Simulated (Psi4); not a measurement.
# CAM-B3LYP/def2-SVPD run of Mg2O2 ((MgO)2 ring)

Aim: the vertical electron affinity of Mg2O2 ((MgO)2 ring) at CAM-B3LYP/def2-SVPD, from 2 runs. 

The results are computed with Psi4 1.11.

2 further runs of the same task are left out: 2 set aside as unsound or not needed.

## 1. The system as given

The species is Mg2O2 (4 atoms), meant as a singlet with charge 0. The shape comes from GFN2-xTB, which is rough for such elements, and wasn't checked as a minimum.

Bond lengths: Mg1–O2 1.849 Å, O2–Mg3 1.852 Å, Mg1–O4 1.852 Å, Mg3–O4 1.849 Å. Angles: Mg1–O2–Mg3 87.1°, O2–Mg1–O4 92.9°, O2–Mg3–O4 92.9°, Mg1–O4–Mg3 87.1°.

## 2. Energy and gradient at CAM-B3LYP/def2-SVPD

Input file mg2o2.json:

```json
{
  "schema_name": "qcschema_input",
  "schema_version": 1,
  "molecule": {
    "schema_name": "qcschema_molecule",
    "schema_version": 2,
    "symbols": ["Mg", "O", "Mg", "O"],
    "geometry": [-1.20827199, -1.32127761, -1.6124844, 2.18433443, -0.64885636, -1.11036528, 1.20834758, 1.32144768, 1.61238992, -2.18441002, 0.64868629, 1.11047866],
    "molecular_charge": 0,
    "molecular_multiplicity": 1,
    "fix_symmetry": "c1",
    "fix_com": true,
    "fix_orientation": true
  },
  "driver": "gradient",
  "model": {
    "method": "cam-b3lyp",
    "basis": "def2-SVPD"
  },
  "keywords": {
    "puream": true,
    "e_convergence": 1e-09,
    "d_convergence": 1e-08,
    "scf_type": "pk",
    "dft_radial_points": 99,
    "dft_spherical_points": 590,
    "scf_properties": ["QUADRUPOLE", "LOWDIN_CHARGES", "DIPOLE"]
  }
}
```

The run is started by

```bash
$ psi4 --qcschema mg2o2.json -n 1 --memory 1600MB
```

stdout:

```text
[...]
  Running in c1 symmetry.
[...]
  Nuclear repulsion =  152.302873813681913
[...]
  Multiplicity = 1
[...]
  Nalpha       = 20
  Nbeta        = 20
[...]
    Number of basis functions: 88
[...]
   @RKS iter   1:  -549.50234173496642   -4.10946e-01   1.55977e-02 DIIS/ADIIS
[...]
   @RKS iter  12:  -550.34591249280174   -4.30873e-11   9.12103e-09 DIIS
[...]
    Orbital Energies [Eh]
    ---------------------
    Doubly Occupied:
       1A    -46.882181     2A    -46.882046     3A    -19.085555
       4A    -19.085534     5A     -3.173383     6A     -3.173055
       7A     -1.919967     8A     -1.919459     9A     -1.919161
      10A     -1.916579    11A     -1.914354    12A     -1.913753
      13A     -0.859763    14A     -0.837316    15A     -0.326128
      16A     -0.323268    17A     -0.296206    18A     -0.291302
      19A     -0.254533    20A     -0.247245
[...]
  @RKS Final Energy:  -550.34591249280174
   => Energetics <=
    Nuclear Repulsion Energy =            152.3028738136819129
    One-Electron Energy =               -1072.7958130852448448
    Two-Electron Energy =                 407.9216792047126319
    DFT Exchange-Correlation Energy =     -37.7746524259514160
    Empirical Dispersion Energy =           0.0000000000000000
    VV10 Nonlocal Energy =                  0.0000000000000000
    Total Energy =                       -550.3459124928017445
[...]
 Multipole Moments:
 ------------------------------------------------------------------------------------
     Multipole            Electronic (a.u.)      Nuclear  (a.u.)        Total (a.u.)
 ------------------------------------------------------------------------------------
 L = 1.  Multiply by 2.5417464519 to convert [e a0] to [Debye]
 Dipole X            :         -0.0001402            0.0003024            0.0001622
 Dipole Y            :         -0.0003654            0.0006803            0.0003149
 Dipole Z            :          0.0000404           -0.0002267           -0.0001863
 Magnitude           :                                                    0.0004002
 L = 2.  Multiply by 1.3450342976 to convert [e a0^2] to [Debye ang]
 Quadrupole XX       :       -138.5379514          111.3840132          -27.1539382
 Quadrupole XY       :         -6.8481454           15.6442410            8.7960956
[...]
  -Total Gradient:
     Atom            X                  Y                   Z
    ------   -----------------  -----------------  -----------------
       1       -0.009545921487    -0.011008940580    -0.013503111334
       2       -0.021232545809     0.005987235722     0.010379960926
       3        0.009573390801     0.011022991245     0.013500011709
       4        0.021205061621    -0.006001121236    -0.010376974642
[...]
```

The result, in JSON:

```text
{
 "driver": "gradient",
 "model": {
  "method": "cam-b3lyp",
  "basis": "def2-SVPD"
 },
 "success": true,
 "return_result": [-0.009545921487239302, -0.011008940579785017, -0.01350311133362923, -0.021232545808553195, 0.005987235721591018, 0.010379960925645991, 0.009573390800815543, 0.011022991245245396, 0.013500011709481948, 0.02120506162061761, -0.006001121236410082, -0.01037697464151606],
 "properties": {
  "calcinfo_nbasis": 88,
  "calcinfo_nmo": 88,
  "calcinfo_nalpha": 20,
  "calcinfo_nbeta": 20,
  "calcinfo_natom": 4,
  "nuclear_repulsion_energy": 152.3028738136819,
  "return_energy": -550.3459124928017,
  "return_gradient": [-0.009545921487239302, -0.011008940579785017, -0.01350311133362923, -0.021232545808553195, 0.005987235721591018, 0.010379960925645991, 0.009573390800815543, 0.011022991245245396, 0.013500011709481948, 0.02120506162061761, -0.006001121236410082, -0.01037697464151606],
  "scf_one_electron_energy": -1072.7958130852448,
  "scf_two_electron_energy": 407.92167920471263,
  "scf_xc_energy": -37.774652425951416,
  "scf_dipole_moment": [0.00016215041943579145, 0.0003149049137494697, -0.0001862730881172503],
  "scf_total_energy": -550.3459124928017,
  "scf_total_gradient": [-0.009545921487239302, -0.011008940579785017, -0.01350311133362923, -0.021232545808553195, 0.005987235721591018, 0.010379960925645991, 0.009573390800815543, 0.011022991245245396, 0.013500011709481948, 0.02120506162061761, -0.006001121236410082, -0.01037697464151606],
  "scf_iterations": 12
 }
}
```

Wall time 12 s (1 thread of Intel Xeon 6975P-C (Granite Rapids), shared host); peak memory 0.9 GiB.

## 3. The doublet anion, same level

Input file run.py:

```python
import numpy as np
from ase.calculators.psi4 import Psi4
from ase import Atoms

a = Atoms(['Mg', 'O', 'Mg', 'O'], positions=[
    [-0.639390, -0.699190, -0.853290],
    [1.155900, -0.343360, -0.587580],
    [0.639430, 0.699280, 0.853240],
    [-1.155940, 0.343270, 0.587640],
])
calc = Psi4(atoms=a, method='cam-b3lyp', basis='def2-SVPD', memory='1600MB', num_threads=1, charge=-1, multiplicity=2, label='psi4-calc', reference='uks')
calc.psi4.set_options({'puream': True, 'e_convergence': 1e-09, 'd_convergence': 1e-08, 'scf_type': 'pk', 'dft_radial_points': 99, 'dft_spherical_points': 590, 'maxiter': 200})
a.calc = calc

forces = a.get_forces()
print(f'energy: {a.get_potential_energy():.6f} eV')
print('forces / eV A^-1')
print(np.round(forces, 5))
```

The run is started by

```bash
$ python run.py
```

psi4-calc.dat:

```text
[...]
  Running in c1 symmetry.
[...]
  Nuclear repulsion =  152.302873836221238
[...]
  Multiplicity = 2
[...]
  Nalpha       = 21
  Nbeta        = 20
[...]
    Number of basis functions: 88
[...]
   @UKS iter   1:  -549.39022984597489   -2.98834e-01   1.63240e-02 DIIS/ADIIS
[...]
   @UKS iter  15:  -550.39238404744947   -9.43601e-12   9.45951e-09 DIIS
[...]
   @S^2 Observed:                7.735473929E-01
[...]
    Orbital Energies [Eh]
    ---------------------
    Alpha Occupied:
       1A    -46.680828     2A    -46.680693     3A    -18.926794
       4A    -18.926774     5A     -2.975203     6A     -2.974850
       7A     -1.722130     8A     -1.721640     9A     -1.721307
      10A     -1.718574    11A     -1.717053    12A     -1.716395
      13A     -0.697423    14A     -0.675551    15A     -0.164041
      16A     -0.161861    17A     -0.131321    18A     -0.126575
      19A     -0.095285    20A     -0.090964    21A     -0.022586
    Alpha Virtual:
      22A      0.077467    23A      0.139968    24A      0.141712
      25A      0.142623    26A      0.145803    27A      0.153005
[...]
  @UKS Final Energy:  -550.39238404744947
   => Energetics <=
    Nuclear Repulsion Energy =            152.3028738362212380
    One-Electron Energy =               -1079.9939322029913455
    Two-Electron Energy =                 415.1444939798382734
    DFT Exchange-Correlation Energy =     -37.8458196605176127
    Empirical Dispersion Energy =           0.0000000000000000
    VV10 Nonlocal Energy =                  0.0000000000000000
    Total Energy =                       -550.3923840474493545
[...]
 Multipole Moments:
 ------------------------------------------------------------------------------------
     Multipole            Electronic (a.u.)      Nuclear  (a.u.)        Total (a.u.)
 ------------------------------------------------------------------------------------
 L = 1.  Multiply by 2.5417464519 to convert [e a0] to [Debye]
 Dipole X            :         -0.0001840            0.0000002           -0.0001838
 Dipole Y            :         -0.0001985            0.0000005           -0.0001980
 Dipole Z            :         -0.0005295           -0.0000003           -0.0005298
 Magnitude           :                                                    0.0005947
[...]
  -Total Gradient:
     Atom            X                  Y                   Z
    ------   -----------------  -----------------  -----------------
       1       -0.000408884203    -0.001038875866    -0.001336348010
       2       -0.028024401442     0.007998169178     0.013821505053
       3        0.000431452738     0.001044474772     0.001328112974
       4        0.028001816779    -0.008003602429    -0.013813384089
[...]
```

The script printed:

```text
energy: -14976.939627 eV
forces / eV A^-1
[[ 0.02103  0.05342  0.06872]
 [ 1.44107 -0.41128 -0.71073]
 [-0.02219 -0.05371 -0.06829]
 [-1.43991  0.41156  0.71031]]
```

It took 18 s on 1 thread of Intel Xeon 6975P-C (Granite Rapids), shared host; peak memory 0.91 GiB.

## 4. Outcome

At CAM-B3LYP/def2-SVPD:

| quantity | value |
| --- | --- |
| singlet Mg2O2: total energy | -550.34591 Eh |
| singlet Mg2O2: dipole moment | 0.00 D |
| singlet Mg2O2: HOMO energy | -6.73 eV |
| singlet Mg2O2: LUMO energy | -1.92 eV |
| singlet Mg2O2: HOMO–LUMO gap | 4.81 eV |
| singlet Mg2O2: largest force on an atom | 1.254 eV/Å |
| doublet anion: total energy | -550.39238 Eh |
| doublet anion: HOMO energy (highest over α and β) | -0.61 eV |
| doublet anion: LUMO energy (lowest over α and β) | 2.11 eV |
| doublet anion: ⟨S²⟩ | 0.774 |
| doublet anion: largest force on an atom | 1.659 eV/Å |
| vertical electron affinity (to the doublet anion) | 1.265 eV |

What this shows: At fixed nuclei the extra electron is bound by 1.26 eV (122 kJ/mol). The largest force (singlet Mg2O2) is 1.25 eV/Å: the shape isn't a stationary point for this species at this level.
